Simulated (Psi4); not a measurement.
# BCl3 (boron trichloride) at r2SCAN/cc-pwCVTZ (density fitting, sweep point 5)

Aim: the vertical ionisation energy of BCl3 (boron trichloride) at r2SCAN/cc-pwCVTZ (density fitting, sweep point 5), from 2 runs. 

The calculation is run with Psi4 1.11.

## Step 1: Starting point

The species is BCl3 (4 atoms), meant as a singlet with charge 0. SMILES: `ClB(Cl)Cl`. The coordinates come from a PBE0-D4/def2-TZVP relaxation.

Bond lengths: Cl1–B2 1.737 Å, B2–Cl3 1.737 Å, B2–Cl4 1.737 Å. Angles: Cl1–B2–Cl3 120.0°, Cl1–B2–Cl4 120.0°, Cl3–B2–Cl4 120.0°.

## Step 2: The energy at r2SCAN/cc-pwCVTZ (density fitting, sweep point 5)

The input, calc.inp:

```
memory 1600 mb

molecule {
  Cl    -0.48739816     0.97593016     3.09601390
  B      0.00000000     0.00000000    -0.00001890
  Cl     1.78014091    -2.68919366    -0.61227126
  Cl    -1.29276164     1.71324460    -2.48370484
  units bohr
  symmetry c1
}

set basis cc-pwCVTZ
set puream true
set scf_type df
set dft_radial_points 99
set dft_spherical_points 590

energy("r2scan")
```

Started as:

```
$ psi4 calc.inp calc.out -n 1
```

calc.out:

```text
[...]
  Running in c1 symmetry.
[...]
  Nuclear repulsion =  230.173161837595160
[...]
  Multiplicity = 1
[...]
  Nalpha       = 28
  Nbeta        = 28
[...]
    Number of basis functions: 220
[...]
   @DF-RKS iter   1: -1405.43528400890614    8.47275e-02   2.74074e-03 DIIS/ADIIS
[...]
   @DF-RKS iter   7: -1405.54484357233946   -2.37604e-07   1.82826e-07 DIIS
[...]
    Orbital Energies [Eh]
    ---------------------
    Doubly Occupied:
       1A   -101.211936     2A   -101.211936     3A   -101.211934
       4A     -9.390565     5A     -9.390564     6A     -9.390562
       7A     -7.131593     8A     -7.131591     9A     -7.131589
      10A     -7.127318    11A     -7.127317    12A     -7.127315
      13A     -7.125258    14A     -7.125257    15A     -7.125255
      16A     -6.775470    17A     -0.859944    18A     -0.810408
      19A     -0.810404    20A     -0.504298    21A     -0.432910
      22A     -0.432907    23A     -0.387172    24A     -0.327932
      25A     -0.327929    26A     -0.324880    27A     -0.324877
      28A     -0.294247
[...]
  @DF-RKS Final Energy: -1405.54484357233946
   => Energetics <=
    Nuclear Repulsion Energy =            230.1731618375951598
    One-Electron Energy =               -2398.0189020878669908
    Two-Electron Energy =                 851.0847113706671507
    DFT Exchange-Correlation Energy =     -88.7838146927349783
    Empirical Dispersion Energy =           0.0000000000000000
    VV10 Nonlocal Energy =                  0.0000000000000000
    Total Energy =                      -1405.5448435723394596
[...]
 Multipole Moments:
 ------------------------------------------------------------------------------------
     Multipole            Electronic (a.u.)      Nuclear  (a.u.)        Total (a.u.)
 ------------------------------------------------------------------------------------
 L = 1.  Multiply by 2.5417464519 to convert [e a0] to [Debye]
 Dipole X            :         -0.0000187           -0.0000020           -0.0000207
 Dipole Y            :          0.0000327           -0.0000020            0.0000307
 Dipole Z            :         -0.0000643            0.0000100           -0.0000543
 Magnitude           :                                                    0.0000657
[...]
```

Wall time 20 s (1 thread of Intel Xeon 6975P-C (Granite Rapids), shared host); peak memory 1.2 GiB.

## Step 3: The doublet cation at the same level

The input, job.in:

```
memory 1600 MB

molecule geom {
  1 2
  Cl    -0.48739816     0.97593016     3.09601390
  B      0.00000000     0.00000000    -0.00001890
  Cl     1.78014091    -2.68919366    -0.61227126
  Cl    -1.29276164     1.71324460    -2.48370484
  units au
  symmetry c1
}

set {
  basis cc-pwCVTZ
  reference uks
  puream true
  scf_type df
  dft_radial_points 99
  dft_spherical_points 590
  maxiter 100
}

energy('r2scan')
print_variables()
```

Started as:

```
$ psi4 -i job.in -o job.out -n 1
```

job.out:

```text
[...]
  Running in c1 symmetry.
[...]
  Nuclear repulsion =  230.173161837595160
[...]
  Multiplicity = 2
[...]
  Nalpha       = 28
  Nbeta        = 27
[...]
    Number of basis functions: 220
[...]
   @DF-UKS iter   1: -1405.08079668429127    4.39215e-01   2.20091e-03 DIIS/ADIIS
[...]
   @DF-UKS iter  10: -1405.13906914513677   -4.67185e-07   9.02280e-08 DIIS
[...]
   @S^2 Observed:                7.536466554E-01
[...]
    Orbital Energies [Eh]
    ---------------------
    Alpha Occupied:
       1A   -101.477761     2A   -101.477760     3A   -101.477759
       4A     -9.652405     5A     -9.652404     6A     -9.652403
       7A     -7.393900     8A     -7.393899     9A     -7.393896
      10A     -7.392246    11A     -7.392245    12A     -7.392243
      13A     -7.387322    14A     -7.387321    15A     -7.387320
      16A     -7.010328    17A     -1.109530    18A     -1.062676
      19A     -1.062672    20A     -0.742458    21A     -0.674554
      22A     -0.674551    23A     -0.619302    24A     -0.582048
      25A     -0.582046    26A     -0.560388    27A     -0.560386
      28A     -0.555241
    Alpha Virtual:
[...]
  @DF-UKS Final Energy: -1405.13906914513677
   => Energetics <=
    Nuclear Repulsion Energy =            230.1731618375951598
    One-Electron Energy =               -2383.9257343884592046
    Two-Electron Energy =                 837.0273381580589103
    DFT Exchange-Correlation Energy =     -88.4138347523316384
    Empirical Dispersion Energy =           0.0000000000000000
    VV10 Nonlocal Energy =                  0.0000000000000000
    Total Energy =                      -1405.1390691451367729
[...]
 Multipole Moments:
 ------------------------------------------------------------------------------------
     Multipole            Electronic (a.u.)      Nuclear  (a.u.)        Total (a.u.)
 ------------------------------------------------------------------------------------
 L = 1.  Multiply by 2.5417464519 to convert [e a0] to [Debye]
 Dipole X            :         -0.0000041           -0.0000020           -0.0000061
 Dipole Y            :          0.0000134           -0.0000020            0.0000114
 Dipole Z            :         -0.0000264            0.0000100           -0.0000164
 Magnitude           :                                                    0.0000209
[...]
```

It took 38 s on 1 thread of Intel Xeon 6975P-C (Granite Rapids), shared host; peak memory 1.2 GiB.

## Step 4: Summary of results

Level: r2SCAN/cc-pwCVTZ (density fitting, sweep point 5).

```
                                          quantity           value
                        singlet BCl3: total energy  -1405.54484 Eh
                       singlet BCl3: dipole moment          0.00 D
                         singlet BCl3: HOMO energy        -8.01 eV
                         singlet BCl3: LUMO energy        -2.34 eV
                       singlet BCl3: HOMO–LUMO gap         5.66 eV
                      doublet cation: total energy  -1405.13907 Eh
doublet cation: HOMO energy (highest over α and β)       -15.05 eV
 doublet cation: LUMO energy (lowest over α and β)       -14.07 eV
                              doublet cation: ⟨S²⟩           0.754
vertical ionisation energy (to the doublet cation)       11.042 eV
```

**Reading.** The vertical ionisation energy comes to 11.04 eV (255 kcal/mol). −ε(HOMO) before ionisation, 8.01 eV, is 3.03 eV below this ionisation energy.
